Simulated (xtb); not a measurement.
# CH9AsSSi2 (SMILES C[SiH]([AsH2])S[SiH3]): GFN2-xTB

Wanted: a geometry optimisation of CH9AsSSi2. 

The results are computed with xtb 6.7.1.

7 further runs of the same task are left out: 7 set aside as unsound or not needed.

## 1. The molecule

The species is CH9AsSSi2 (14 atoms), meant as a singlet with charge 0. SMILES: `C[SiH]([AsH2])S[SiH3]`. The shape comes from GFN2-xTB, which is rough for such elements, and wasn't checked as a minimum. This is one conformer, not always the lowest. The run starts from this shape.

Bond lengths: C1–Si2 1.899 Å, Si2–As3 2.346 Å, Si2–S4 2.180 Å, S4–Si5 2.129 Å, C1–H6 1.085 Å, C1–H7 1.087 Å, C1–H8 1.087 Å, Si2–H9 1.473 Å, As3–H10 1.500 Å, As3–H11 1.499 Å, Si5–H12 1.459 Å, Si5–H13 1.462 Å, Si5–H14 1.450 Å. Some angles: C1–Si2–As3 109.4°, C1–Si2–S4 104.6°, As3–Si2–S4 115.4°, Si2–S4–Si5 103.5°, C1–Si2–H9 109.9°, As3–Si2–H9 112.1°, S4–Si2–H9 105.2°, Si2–C1–H6 112.0°, Si2–C1–H7 110.8°, Si2–C1–H8 110.0°.

## 2. A structure relaxation at GFN2-xTB

coord reads:

```
$coord
     -4.215034120978      1.867843096103      1.107209433679  c
     -0.735008976173      1.250998694502      0.486925730532  si
      1.336622185209      0.505520635599      4.334200250397  as
     -0.698480570184     -1.892730789164     -2.175263742057  s
      3.137814640896     -2.067813914611     -3.372896570800  si
     -5.232878406224      2.325156818262     -0.612573620559  h
     -5.111123352014      0.217299607071      1.939274743613  h
     -4.428100741529      3.435011868516      2.417696706585  h
      0.373787827451      3.395894537736     -0.898999409268  h
      3.622680569953     -0.588479612470      3.066042842683  h
      0.235913409398     -2.096008628390      4.541163055566  h
      3.824900162549      0.345555319149     -4.514971451478  h
      4.727017619923     -2.547067357077     -1.163920114680  h
      3.161889751724     -4.151180275227     -5.153906751476  h
$end
```

The run is started by

```
xtb --chrg 0 -u 0 -o vtight --gfn 2 -P 1 -- coord > out.txt 2> xtb.err
```

The program printed:

```text
* xtb version 6.7.1
[...]
          :  # basis functions                  53          :
[...]
          :  # electrons                        32          :
[...]
          :  Hamiltonian                  GFN2-xTB          :
[...]
          :  net charge                          0          :
          :  unpaired electrons                  0          :
[...]
   *** convergence criteria satisfied after 16 iterations ***
[...]
   *** GEOMETRY OPTIMIZATION CONVERGED AFTER 41 ITERATIONS ***
[...]
   *** convergence criteria satisfied after 3 iterations ***
[...]
         ::                     SUMMARY                     ::
         :::::::::::::::::::::::::::::::::::::::::::::::::::::
         :: total energy             -15.850838102146 Eh    ::
         :: gradient norm              0.000032158600 Eh/a0 ::
         :: HOMO-LUMO gap              4.201062111107 eV    ::
         ::.................................................::
         :: SCC energy               -15.983234992102 Eh    ::
         :: -> isotropic ES            0.035914140575 Eh    ::
         :: -> anisotropic ES          0.001363721147 Eh    ::
         :: -> anisotropic XC          0.004428518733 Eh    ::
         :: -> dispersion             -0.012946650171 Eh    ::
         :: repulsion energy           0.132396889955 Eh    ::
         :: add. restraining           0.000000000000 Eh    ::
         :: total charge               0.000000000000 e     ::
         :::::::::::::::::::::::::::::::::::::::::::::::::::::
[...]
        16        2.0000           -0.3652976              -9.9403 (HOMO)
        17                         -0.2109114              -5.7392 (LUMO)
[...]
     #   Z          covCN         q      C6AA      α(0)
     1   6 c        3.650    -0.200    24.822     7.157
     2  14 si       3.594     0.485    98.542    19.071
     3  33 as       2.866     0.021   213.663    26.789
     4  16 s        1.748    -0.479   162.488    21.456
     5  14 si       3.645     0.484    97.961    18.979
     6   1 h        0.925     0.044     2.393     2.419
     7   1 h        0.925     0.046     2.375     2.410
     8   1 h        0.925     0.027     2.634     2.538
     9   1 h        0.915    -0.082     4.972     3.487
    10   1 h        0.972    -0.041     3.877     3.077
    11   1 h        0.972    -0.030     3.624     2.975
    12   1 h        0.919    -0.101     5.594     3.699
    13   1 h        0.919    -0.092     5.279     3.594
    14   1 h        0.921    -0.082     4.980     3.490
[...]
     #   Z sym  total        # sym  WBO       # sym  WBO       # sym  WBO
 ---------------------------------------------------------------------------
     1   6 c    3.983 --     8 h    0.989     6 h    0.986     7 h    0.978
                             2 si   0.899
     2  14 si   3.630 --     3 as   0.918     1 c    0.899     4 s    0.872
                             9 h    0.848
     3  33 as   3.083 --    10 h    0.976    11 h    0.975     2 si   0.918
     4  16 s    2.096 --     5 si   1.007     2 si   0.872
     5  14 si   3.732 --     4 s    1.007    14 h    0.896    12 h    0.887
                            13 h    0.881
     6   1 h    0.998 --     1 c    0.986
     7   1 h    0.998 --     1 c    0.978
     8   1 h    0.999 --     1 c    0.989
     9   1 h    0.993 --     2 si   0.848
    10   1 h    0.998 --     3 as   0.976
[...]
molecular dipole:
                 x           y           z       tot (Debye)
 q only:        0.492       0.568       0.574
   full:        0.613       0.430       0.248       2.006
molecular quadrupole (traceless):
[...]
          | TOTAL ENERGY              -15.850838102146 Eh   |
          | GRADIENT NORM               0.000032158600 Eh/α |
          | HOMO-LUMO GAP               4.201062111107 eV   |
           -------------------------------------------------
[...]
```

Standard error:

```text
normal termination of xtb
```

It took 0.39 s on 1 thread of INTEL XEON PLATINUM 8581C at 2.10GHz (Emerald Rapids), shared host.

Step by step:

```csv
step,energy from the first frame kept (eV)
0,0.0000
2,-0.0001
4,-0.0001
6,-0.0001
8,-0.0002
10,-0.0005
12,-0.0011
14,-0.0017
16,-0.0029
18,-0.0044
20,-0.0074
22,-0.0081
24,-0.0087
26,-0.0089
28,-0.0092
30,-0.0095
32,-0.0096
34,-0.0096
36,-0.0096
38,-0.0096
40,-0.0096
```

After the run. Bond lengths: C1–Si2 1.898 Å, Si2–As3 2.348 Å, Si2–S4 2.178 Å, S4–Si5 2.132 Å, C1–H6 1.085 Å, C1–H7 1.087 Å, C1–H8 1.087 Å, Si2–H9 1.473 Å, As3–H10 1.501 Å, As3–H11 1.499 Å, Si5–H12 1.461 Å, Si5–H13 1.462 Å, Si5–H14 1.451 Å. Some angles: C1–Si2–As3 109.7°, C1–Si2–S4 104.7°, As3–Si2–S4 116.0°, Si2–S4–Si5 103.4°, C1–Si2–H9 109.9°, As3–Si2–H9 111.6°, S4–Si2–H9 104.6°, Si2–C1–H6 111.8°, Si2–C1–H7 110.9°, Si2–C1–H8 110.1°.

## 3. Results

At GFN2-xTB:

| quantity | value |
| --- | --- |
| total energy at the end | -15.85084 Eh |
| dipole moment | 2.01 D |
| HOMO energy | -9.94 eV |
| LUMO energy | -5.74 eV |
| HOMO–LUMO gap | 4.20 eV |
| dispersion energy | -33.99 kJ/mol |
| mean polarisability (D4 model) | 121.1 bohr³ |

In words: At the final geometry: Bond lengths: C1–Si2 1.898 Å, Si2–As3 2.348 Å, Si2–S4 2.178 Å, S4–Si5 2.132 Å, C1–H6 1.085 Å, C1–H7 1.087 Å, C1–H8 1.087 Å, Si2–H9 1.473 Å, As3–H10 1.501 Å, As3–H11 1.499 Å, Si5–H12 1.461 Å, Si5–H13 1.462 Å, Si5–H14 1.451 Å. Some angles: C1–Si2–As3 109.7°, C1–Si2–S4 104.7°, As3–Si2–S4 116.0°, Si2–S4–Si5 103.4°, C1–Si2–H9 109.9°, As3–Si2–H9 111.6°, S4–Si2–H9 104.6°, Si2–C1–H6 111.8°, Si2–C1–H7 110.9°, Si2–C1–H8 110.1°. The optimisation took 41 steps and changed the energy by -0.010 eV. Mulliken charges run from -0.48 on S4 to +0.49 on Si2.
